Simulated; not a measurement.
# Cl: one candidate of a structure search

Where does this trial cell of Cl go when cell and atoms are let free, and does the end survive a random kick?

Method: DFT PBE, scalar-relativistic, plane waves, PAW.

## Step 1: Starting point

The structure is orthorhombic, space group Pmmm (No. 47). The conventional cell has a = 1.930 Å, b = 2.611 Å, c = 6.113 Å, α = 90.00°, β = 90.00°, γ = 90.00°. Cl (site symmetry mmm) has 2 Cl at 1.93 Å in its first shell of neighbours.

Coordinates:

```
CELL_PARAMETERS angstrom
1.92950 0.00000 0.00000
0.00000 2.61087 0.00000
0.00000 0.00000 6.11319
ATOMIC_POSITIONS crystal
Cl 0.00000 0.00000 0.00000
```

A structure generator made this guess: random cell by space group and Wyckoff sites (Pmmm, No. 47). Its size is a rough estimate.

## Step 2: Probe: one point on a coarse mesh

Contents of input.yaml:

```yaml
crystal:
  lattice:
    - [1.929501, 0.0, 0.0]
    - [0.0, 2.61086789, 0.0]
    - [0.0, 0.0, 6.11319193]
  atoms:
    - { symbol: Cl, position: [0.0, 0.0, 0.0] }
basis:
  ecutwfc: 420
kpoints:
  mp_grid: { grid: [8, 6, 4] }
hamiltonian:
  xc: pbe
scf:
  occupations: { method: gaussian, width: 0.1 }
  lower_state_search: "off"
output:
  forces: true
  stress: true
  eigenvalues: true
```

On the command line:

```sh
dft run input.yaml --threads 1 --pin off --max-ram 2560MiB --backend cpu --events-out ev --progress --plain --runs-dir out
```

What it wrote, cut to the lines that bear on the results:

```text
Warning: RAYON_NUM_THREADS=1 ignored (pool sized by the plan → 1); use --threads N
[...]
Pseudopotentials: kind: paw
Pseudopotential: Cl, paw, valence charge 7, recommended cutoff 420 eV (normal), Cl.paw
Functional definition: PBE
[...]
Crystal: 1 atoms, lattice volume = 30.796 Å³
Basis set: ecut = 420 eV, 607 PW (Γ), exchange–correlation on 30×36×90 points (8 copies of the dense FFT grid, shifted against one another)
Bands: 8, of which v1, the nominal top of the filled ones, is band 4 counted from 1 (3 counted from 0)
Symmetry: 8 space group operations
Space group: Pmmm (ITA 47), of the structure as read, at distance tolerance 3.1e-5 Å
k-points: 60 of 192
[...]
SCF iter   6: F=-1077.901853 eV  HF=-1077.901853 eV  |F-HF|=4.30e-11  |Δ(HF+E_count)|=   2.12e-8  Δρ=9.57e-7  dr2=1.92e-10  ethr=3.32e-10  ⟨swp⟩=5.4  Hψ=2431  notcnv=0
[...]
SCF converged after 6 iterations
Free energy (F): -1077.901853 eV
[...]
E sigma→0 (E₀):  -1077.901758 eV
Entropy (-TS):   -0.000189 eV (-0.189 meV/atom)
Fermi energy:    2.088807 eV
[...]
--- Forces (eV/Å), atoms counted from 1 ---
  atom   1  Cl    -0.00000000     0.00000000     0.00000000
[...]
--- Stress (GPa, compression-positive) ---
       74.853030       0.000000       0.000000
        0.000000      23.335931       0.000000
        0.000000       0.000000      -0.016629
  P = ⅓ Tr σ = 32.7241 GPa (327.241 kbar)
--- Band table (eV; the first three rows and the last of 60) ---
  k-point 0: bands = ["-19.0267", "-4.9899", "-0.3681", "4.8996", "8.7190", "11.0993", "11.7606", "12.5189"]
[...]
```

Wall time 2 s (1 thread of Intel Xeon at 2.50GHz (Skylake/Cascade Lake), shared host); peak memory 0.28 GiB.

The probe gives pressure 32.7 GPa, largest force 0.00 eV/Å, gap on this mesh none (metal). A cheap, loose relaxation comes first.

## Step 3: Rough relaxation on the coarse mesh

Changes to input.yaml since step 2:

```diff
@@ -20 +20,6 @@
   eigenvalues: true
+relax:
+  adjacent_minimum: "off"
+  f_tol: 0.04
+  max_steps: 70
+  cell: { stress_tol: 0.4 }
```

On the command line:

```sh
dft run input.yaml --threads 1 --pin off --max-ram 2560MiB --backend cpu --events-out ev --progress --plain --runs-dir out
```

What it wrote:

```text
Warning: RAYON_NUM_THREADS=1 ignored (pool sized by the plan → 1); use --threads N
Engine: dft, x86_64-unknown-linux-gnu
[... 3 set-up lines as earlier in the session ...]
  parameter kappa = 0.804
  parameter beta = 0.06672455060314922
  exchange = pbe_x(kappa = kappa, mu = beta*pi^2/3)
  correlation = pbe_c(beta = beta)
Crystal: 1 atoms, lattice volume = 30.796 Å³
Basis set: ecut = 420 eV, 607 PW (Γ), exchange–correlation on 30×36×90 points (8 copies of the dense FFT grid, shifted against one another)
Bands: 8, of which v1, the nominal top of the filled ones, is band 4 counted from 1 (3 counted from 0)
[... 2 set-up lines as earlier in the session ...]
k-points: 60 of 192
Non-local potential: Cl, projectors of the file, l = 0: 2, l = 1: 2, l = 2: 2
PAW form: soft (Blöchl's): semilocal exchange-correlation on the pseudo side does not see the compensation charge
PAW one-centre angular grid: Cl, 110 points (default); XC on 64 Gauss nodes
Initial density: superposition of atomic densities (neutral atoms: chi_scale 0, normalization atom), corrected by the library's trained network
Initial wavefunctions: pseudopotential atomic-orbital guess
Functional: x = pbe(κ = 0.804, μ = 0.2195149727645171), c = pbe(β = 0.06672455060314922)
SCF iter   1: F=—  HF=-1077.913185 eV  |F-HF|=—  |Δ(HF+E_count)|=         —  Δρ=1.19e-2  dr2=2.53e-2  ethr=1.77e-3  ⟨swp⟩=6.2  Hψ=4383  notcnv=0
preconditioner: auto → none  [insulator: Δε(μ)=0.331 eV  Ē_g=17.683 eV  σ=0.100 eV  W_gap=0.98  n_scr=4 (ndim 8)  ℏωp=17.7 eV  f_vac=0.422  D(μ)=0.04/eV (n_scr^D=0)  ε∞_Penn≈2.0]
SCF iter   2: F=—  HF=-1077.902899 eV  |F-HF|=—  |Δ(HF+E_count)|=   1.03e-2  Δρ=5.04e-3  dr2=3.97e-3  ethr=3.61e-4  ⟨swp⟩=2.0  Hψ=1108  notcnv=0  defer=28
SCF iter   3: F=—  HF=-1077.901888 eV  |F-HF|=—  |Δ(HF+E_count)|=   1.01e-3  Δρ=4.48e-4  dr2=4.05e-5  ethr=5.67e-5  ⟨swp⟩=2.5  Hψ=841  notcnv=0  defer=28
SCF iter   4: F=—  HF=-1077.901850 eV  |F-HF|=—  |Δ(HF+E_count)|=   3.78e-5  Δρ=1.33e-4  dr2=1.99e-6  ethr=5.79e-7  ⟨swp⟩=2.5  Hψ=653  notcnv=0  defer=28
iter 5 did not close the SCF: its close was put off for the readings that it lacked (scf_convergence_deferred on its scf_iter line)
SCF iter   5: F=-1077.901853 eV  HF=-1077.901853 eV  |F-HF|=1.71e-8  |Δ(HF+E_count)|=   2.67e-6  Δρ=1.35e-5  dr2=2.32e-8  ethr=2.84e-8  ⟨swp⟩=2.5  Hψ=632  notcnv=0  defer=28
iter 6 did not close the SCF: its close was put off until two iterations running show no level that it waits for move by more than its bar (scf_convergence_deferred on its scf_iter line)
SCF iter   6: F=-1077.901853 eV  HF=-1077.901853 eV  |F-HF|=4.30e-11  |Δ(HF+E_count)|=   2.12e-8  Δρ=9.57e-7  dr2=1.92e-10  ethr=3.32e-10  ⟨swp⟩=5.4  Hψ=2431  notcnv=0
iter 7 did not close the SCF: its close was put off until two iterations running show no level that it waits for move by more than its bar (scf_convergence_deferred on its scf_iter line)
SCF iter   7: F=-1077.901853 eV  HF=-1077.901853 eV  |F-HF|=4.32e-12  |Δ(HF+E_count)|=  8.28e-11  Δρ=1.73e-7  dr2=4.37e-12  ethr=2.74e-12  ⟨swp⟩=1.0  Hψ=1322  notcnv=0
SCF iter   8: F=-1077.901853 eV  HF=-1077.901853 eV  |F-HF|=4.55e-13  |Δ(HF+E_count)|=  6.14e-12  Δρ=5.51e-8  dr2=5.65e-13  ethr=1.00e-12  ⟨swp⟩=1.0  Hψ=1134  notcnv=0
SCF 1 converged in 8 iterations: F = -1077.901853 eV  dr2 = 5.65e-13
relax step   1: F+E_penalty+E_count = -1077.90185259 eV  Δ(F+E_penalty+E_count) = +0.000e0 eV  max|allowed force component| = 0.000e0 eV/Å  Δτ_max = 0.0000 Å  P = +32.724 GPa  Ω = 30.796 Å³  (8 SCF iters, dr2 threshold 1.00e-7 eV, accepted)
Crystal: 1 atoms, lattice volume = 32.955 Å³
Basis set: ecut = 420 eV, 655 PW (Γ), exchange–correlation on 30×36×90 points (8 copies of the dense FFT grid, shifted against one another)
Initial density: handed on by an earlier stage of this run
Initial wavefunctions: those handed on with the density
iter 1 solved again at ethr=2.01e-4 eV; its pass at ethr=3.10e-3 eV (dr2=1.41e-2 eV) is discarded
SCF iter   1: F=—  HF=-1078.545690 eV  |F-HF|=—  |Δ(HF+E_count)|=         —  Δρ=5.58e-3  dr2=1.35e-2  ethr=2.01e-4  ⟨swp⟩=1.0  Hψ=4745  notcnv=0
preconditioner: auto → none  [insulator: Δε(μ)=0.291 eV  Ē_g=17.013 eV  σ=0.100 eV  W_gap=0.95  n_scr=4 (ndim 8)  ℏωp=17.1 eV  f_vac=0.430  D(μ)=0.10/eV (n_scr^D=0)  ε∞_Penn≈2.0]
SCF iter   2: F=—  HF=-1078.540713 eV  |F-HF|=—  |Δ(HF+E_count)|=   4.98e-3  Δρ=1.46e-3  dr2=6.38e-4  ethr=1.92e-4  ⟨swp⟩=2.8  Hψ=803  notcnv=0
SCF iter   3: F=—  HF=-1078.540668 eV  |F-HF|=—  |Δ(HF+E_count)|=   4.46e-5  Δρ=4.07e-4  dr2=2.50e-5  ethr=9.11e-6  ⟨swp⟩=2.4  Hψ=680  notcnv=0
SCF iter   4: F=—  HF=-1078.540664 eV  |F-HF|=—  |Δ(HF+E_count)|=   4.25e-6  Δρ=2.39e-5  dr2=1.08e-7  ethr=3.57e-7  ⟨swp⟩=2.3  Hψ=678  notcnv=0
SCF iter   5: F=-1078.540664 eV  HF=-1078.540664 eV  |F-HF|=1.78e-9  |Δ(HF+E_count)|=   1.07e-7  Δρ=3.11e-6  dr2=1.16e-9  ethr=1.43e-9  ⟨swp⟩=6.8  Hψ=2800  notcnv=0
SCF 2 converged in 5 iterations: F = -1078.540664 eV  dr2 = 1.16e-9
relax step   2: F+E_penalty+E_count = -1078.54066423 eV  Δ(F+E_penalty+E_count) = -6.388e-1 eV  max|allowed force component| = 0.000e0 eV/Å  Δτ_max = 0.0000 Å  P = +20.993 GPa  Ω = 32.955 Å³  energy of the carried Pulay correction = -3.744e-5 eV  (5 SCF iters, dr2 threshold 1.00e-7 eV, accepted)
Crystal: 1 atoms, lattice volume = 35.736 Å³
Basis set: ecut = 420 eV, 719 PW (Γ), exchange–correlation on 30×36×90 points (8 copies of the dense FFT grid, shifted against one another)
iter 1 solved again at ethr=1.66e-4 eV; its pass at ethr=3.10e-3 eV (dr2=1.16e-2 eV) is discarded
SCF iter   1: F=—  HF=-1078.982481 eV  |F-HF|=—  |Δ(HF+E_count)|=         —  Δρ=4.76e-3  dr2=1.10e-2  ethr=1.66e-4  ⟨swp⟩=1.0  Hψ=4720  notcnv=0
preconditioner: auto → LDOS  [insulator: Δε(μ)=0.153 eV  Ē_g=16.602 eV  σ=0.100 eV  W_gap=0.71  n_scr=4 (ndim 8)  ℏωp=16.4 eV  f_vac=0.428  D(μ)=0.37/eV (n_scr^D=2)  ε∞_Penn≈2.0  β→1.0]
SCF iter   2: F=—  HF=-1078.979268 eV  |F-HF|=—  |Δ(HF+E_count)|=   3.21e-3  Δρ=2.19e-3  dr2=1.74e-3  ethr=1.58e-4  ⟨swp⟩=2.0  Hψ=958  notcnv=0
SCF iter   3: F=—  HF=-1078.978569 eV  |F-HF|=—  |Δ(HF+E_count)|=   7.00e-4  Δρ=1.40e-4  dr2=5.76e-6  ethr=2.49e-5  ⟨swp⟩=2.1  Hψ=877  notcnv=0
SCF iter   4: F=—  HF=-1078.978541 eV  |F-HF|=—  |Δ(HF+E_count)|=   2.76e-5  Δρ=1.75e-5  dr2=9.37e-8  ethr=1.43e-9  ⟨swp⟩=4.7  Hψ=2991  notcnv=0
iter 5 did not close the SCF: its close was put off until two iterations running show no level that it waits for move by more than its bar (scf_convergence_deferred on its scf_iter line)
SCF iter   5: F=-1078.978541 eV  HF=-1078.978541 eV  |F-HF|=3.89e-11  |Δ(HF+E_count)|=   7.71e-9  Δρ=1.84e-6  dr2=8.87e-10  ethr=1.34e-9  ⟨swp⟩=2.9  Hψ=1733  notcnv=0
SCF iter   6: F=-1078.978541 eV  HF=-1078.978541 eV  |F-HF|=1.46e-11  |Δ(HF+E_count)|=  1.50e-10  Δρ=3.43e-7  dr2=3.56e-11  ethr=1.27e-11  ⟨swp⟩=1.2  Hψ=1403  notcnv=0
SCF 3 converged in 6 iterations: F = -1078.978541 eV  dr2 = 3.56e-11
relax step   3: F+E_penalty+E_count = -1078.97854110 eV  Δ(F+E_penalty+E_count) = -4.379e-1 eV  max|allowed force component| = 0.000e0 eV/Å  Δτ_max = 0.0000 Å  P = +11.785 GPa  Ω = 35.736 Å³  energy of the carried Pulay correction = -8.387e-5 eV  (6 SCF iters, dr2 threshold 1.00e-7 eV, accepted)
[... 12 lines left out ...]
relax step   4: F+E_penalty+E_count = -1079.23262275 eV  Δ(F+E_penalty+E_count) = -2.541e-1 eV  max|allowed force component| = 0.000e0 eV/Å  Δτ_max = 0.0000 Å  P = +5.304 GPa  Ω = 39.030 Å³  energy of the carried Pulay correction = -1.354e-4 eV  (6 SCF iters, dr2 threshold 1.00e-7 eV, accepted)
[... 12 lines left out ...]
relax step   5: F+E_penalty+E_count = -1079.32504666 eV  Δ(F+E_penalty+E_count) = -9.242e-2 eV  max|allowed force component| = 0.000e0 eV/Å  Δτ_max = 0.0000 Å  P = +2.148 GPa  Ω = 41.816 Å³  energy of the carried Pulay correction = -1.770e-4 eV  (6 SCF iters, dr2 threshold 1.00e-7 eV, accepted)
[... 9 lines left out ...]
relax step   6: F+E_penalty+E_count = -1079.35561676 eV  Δ(F+E_penalty+E_count) = -3.057e-2 eV  max|allowed force component| = 0.000e0 eV/Å  Δτ_max = 0.0000 Å  P = +0.559 GPa  Ω = 44.150 Å³  energy of the carried Pulay correction = -2.115e-4 eV  (4 SCF iters, dr2 threshold 1.00e-7 eV, accepted)
[... 9 lines left out ...]
relax step   7: F+E_penalty+E_count = -1079.36118324 eV  Δ(F+E_penalty+E_count) = -5.566e-3 eV  max|allowed force component| = 0.000e0 eV/Å  Δτ_max = 0.0000 Å  P = +0.047 GPa  Ω = 44.775 Å³  energy of the carried Pulay correction = -2.234e-4 eV  (4 SCF iters, dr2 threshold 1.00e-7 eV, accepted)
[... 9 lines left out ...]
relax step   8: F+E_penalty+E_count = -1079.36801065 eV  Δ(F+E_penalty+E_count) = -6.827e-3 eV  max|allowed force component| = 0.000e0 eV/Å  Δτ_max = 0.0000 Å  P = +0.232 GPa  Ω = 44.775 Å³  stress off target by 5.42e-1 GPa  SCF on the basis re-selected at this cell (its energy is not comparable with the rows above)  (4 SCF iters)
[... 9 lines left out ...]
relax step   9: F+E_penalty+E_count = -1079.36977179 eV  Δ(F+E_penalty+E_count) = -1.761e-3 eV  max|allowed force component| = 0.000e0 eV/Å  Δτ_max = 0.0000 Å  P = +0.073 GPa  Ω = 45.296 Å³  energy of the carried Pulay correction = -2.622e-6 eV  (3 SCF iters, dr2 threshold 1.00e-7 eV, accepted)
Basis set: ecut = 420 eV, 895 PW (Γ), exchange–correlation on 32×48×80 points (8 copies of the dense FFT grid, shifted against one another)
iter 1 solved again at ethr=2.42e-7 eV; its pass at ethr=3.10e-3 eV (dr2=1.69e-5 eV) is discarded
SCF iter   1: F=—  HF=-1079.369772 eV  |F-HF|=—  |Δ(HF+E_count)|=         —  Δρ=1.58e-5  dr2=4.73e-8  ethr=2.42e-7  ⟨swp⟩=3.0  Hψ=5331  notcnv=0
preconditioner: auto → LDOS  [metal: Δε(μ)=0.066 eV  Ē_g=15.708 eV  σ=0.100 eV  W_gap=0.35  n_scr=4 (ndim 8)  ℏωp=14.6 eV  f_vac=0.418  D(μ)=0.68/eV (n_scr^D=2)  β→1.0]
SCF iter   2: F=—  HF=-1079.369776 eV  |F-HF|=—  |Δ(HF+E_count)|=   4.00e-6  Δρ=3.15e-6  dr2=3.12e-9  ethr=6.76e-10  ⟨swp⟩=2.1  Hψ=699  notcnv=0
SCF iter   3: F=-1079.369776 eV  HF=-1079.369776 eV  |F-HF|=1.24e-9  |Δ(HF+E_count)|=   1.88e-9  Δρ=7.70e-7  dr2=1.45e-10  ethr=9.14e-12  ⟨swp⟩=7.0  Hψ=2570  notcnv=0
SCF 10 converged in 3 iterations: F = -1079.369776 eV  dr2 = 1.45e-10
relax step  10: F+E_penalty+E_count = -1079.36977588 eV  Δ(F+E_penalty+E_count) = -4.093e-6 eV  max|allowed force component| = 0.000e0 eV/Å  Δτ_max = 0.0000 Å  P = +0.073 GPa  Ω = 45.296 Å³  stress off target by 1.58e-1 GPa  SCF on the basis re-selected at this cell (its energy is not comparable with the rows above)  (3 SCF iters)
basis re-selected at this cell: Δ(F+E_penalty+E_count) = -4.093e-6 eV, ΔP = +0.000 GPa vs the last step (what re-selecting the basis moved, of the pressure what is left beyond the Pulay correction that the steps carried, after the strain that the cell walked since its last selection, with what the two solves' SCF thresholds leave and, on support functions, any second-order correction that the steps lacked; it is no measure of the basis error at this ecutwfc). The dense FFT grid was sized anew with the basis: this SCF ran on 16×24×40 points, the steps before it on 16×24×45, so part of this shift can come from that change (see relax.cell in the input reference). This SCF's stress stands 1.58e-1 GPa from its target on what of the cell is left free (relax.cell.stress_tol is 4.00e-1 GPa) and its largest allowed force component is 0.00e0 eV/Å (relax.f_tol is 4.00e-2 eV/Å): within both
SCF converged after 3 iterations
Free energy (F): -1079.369776 eV
Harris-Foulkes:  -1079.369776 eV  (|F-HF|=1.24e-9)
Internal energy: -1079.366390 eV  (E = F + TS)
E sigma→0 (E₀):  -1079.368083 eV
Entropy (-TS):   -0.003386 eV (-3.386 meV/atom)
Fermi energy:    -2.293263 eV
--- Per-component energies (eV) ---
  E_band       = -56.195268
  E_kinetic    = 158.926049
  E_local      = -478.040442  (includes V_loc(G=0)·N_el)
  E_nonlocal   = 28.677221
  E_hartree    = 175.499066
  E_xc         = -106.031900
  E_vxc        = -120.538798  (∫ρ·V_xc dr)
  E_paw        = -658.684088  (= ΣΔE_a)
  E_vpaw       = 3.782341  (= ΣTr[D̂ρ^β])
  E_aug_tail   = 0.000094  (compensation charges beyond the density's cutoff)
  E_ewald      = -199.712390
  E_smearing   = -0.003386  (= −TS)
  E_closure    = -0.000000  (closes the sum)
  Σ components = -1079.369776   (vs F -1079.369776, Δ=0.00e0)
--- Forces (eV/Å), atoms counted from 1 ---
  atom   1  Cl     0.00000000     0.00000000     0.00000000
  max |Σ_I F_I| component: 4.93e-32 eV/Å
--- Stress (GPa, compression-positive) ---
        0.080346       0.000000      -0.000000
        0.000000       0.157627       0.000000
       -0.000000       0.000000      -0.020111
  P = ⅓ Tr σ = 0.0726 GPa (0.726 kbar)
--- Band table (eV; the first three rows and the last of 60) ---
  k-point 0: bands = ["-18.3419", "-5.3882", "-4.0255", "2.1857", "3.2353", "6.4881", "8.9267", "11.0742"]
  k-point 1: bands = ["-18.3415", "-5.4116", "-4.0252", "2.1857", "3.7007", "6.1717", "8.0074", "11.4550"]
  k-point 2: bands = ["-18.3412", "-5.4347", "-4.0249", "2.1858", "4.7846", "5.0765", "7.5281", "11.5913"]
  k-point 59: bands = ["-14.2206", "-8.5616", "-3.4192", "-2.2767", "5.6174", "7.6883", "10.8475", "13.3385"]
--- Relaxed structure (8 steps of the walk, 8 accepted, 2 SCFs on fresh bases) ---
  F+E_penalty+E_count = -1079.36977588 eV   max|allowed force component| = 0.000e0 eV/Å   (the final SCF, on the basis selected at the relaxed cell)
  cell:  # Å, volume = 45.2959 Å³
    - [2.3135796126108175, 0.0, 0.0]
    - [0.0, 3.2916299443159587, 0.0]
    - [0.0, 0.0, 5.947902707083502]
  atoms:
    - { symbol: Cl, position: [0.0, 0.0, 0.0] }
```

Wall time 25 s (1 thread of Intel Xeon at 2.50GHz (Skylake/Cascade Lake), shared host); peak memory 0.32 GiB.

Relaxation path:

| step | E - E(step 1) (eV/cell) | largest force component (eV/Å) | pressure (GPa) | volume (Å³) |
| --- | --- | --- | --- | --- |
| 1 | 0.0000 | 0.0000 | 32.72 | 30.80 |
| 2 | -0.6388 | 0.0000 | 20.99 | 32.95 |
| 3 | -1.0767 | 0.0000 | 11.78 | 35.74 |
| 4 | -1.3308 | 0.0000 | 5.30 | 39.03 |
| 5 | -1.4232 | 0.0000 | 2.15 | 41.82 |
| 6 | -1.4538 | 0.0000 | 0.56 | 44.15 |
| 7 | -1.4593 | 0.0000 | 0.05 | 44.77 |
| 8 | -1.4662 | 0.0000 | 0.23 | 44.77 |
| 9 | -1.4679 | 0.0000 | 0.07 | 45.30 |
| 10 | -1.4679 | 0.0000 | 0.07 | 45.30 |

Step 1 is the start. Steps 8, 10 each repeat the geometry before them on a plane-wave basis chosen anew, so the energy can jump there without any move.

|  | before | after | change |
| --- | --- | --- | --- |
| a (Å) | 1.930 | 2.314 | +19.9 % |
| b (Å) | 2.611 | 3.292 | +26.1 % |
| c (Å) | 6.113 | 5.948 | -2.7 % |
| volume (Å³/atom) | 30.80 | 45.30 | +47.1 % |
| shortest distance (Å) | 1.930 | 2.314 | +19.9 % |
| space group (0.01 Å) | Pmmm | Pmmm | same |

The end holds layers, chains or molecules that no bond joins, and this functional has no dispersion term, so the space between them comes out too large.

Forces and stress were held to the start's 8 operations: a distortion of lower symmetry was not tested.

[end of part 1 of 4]
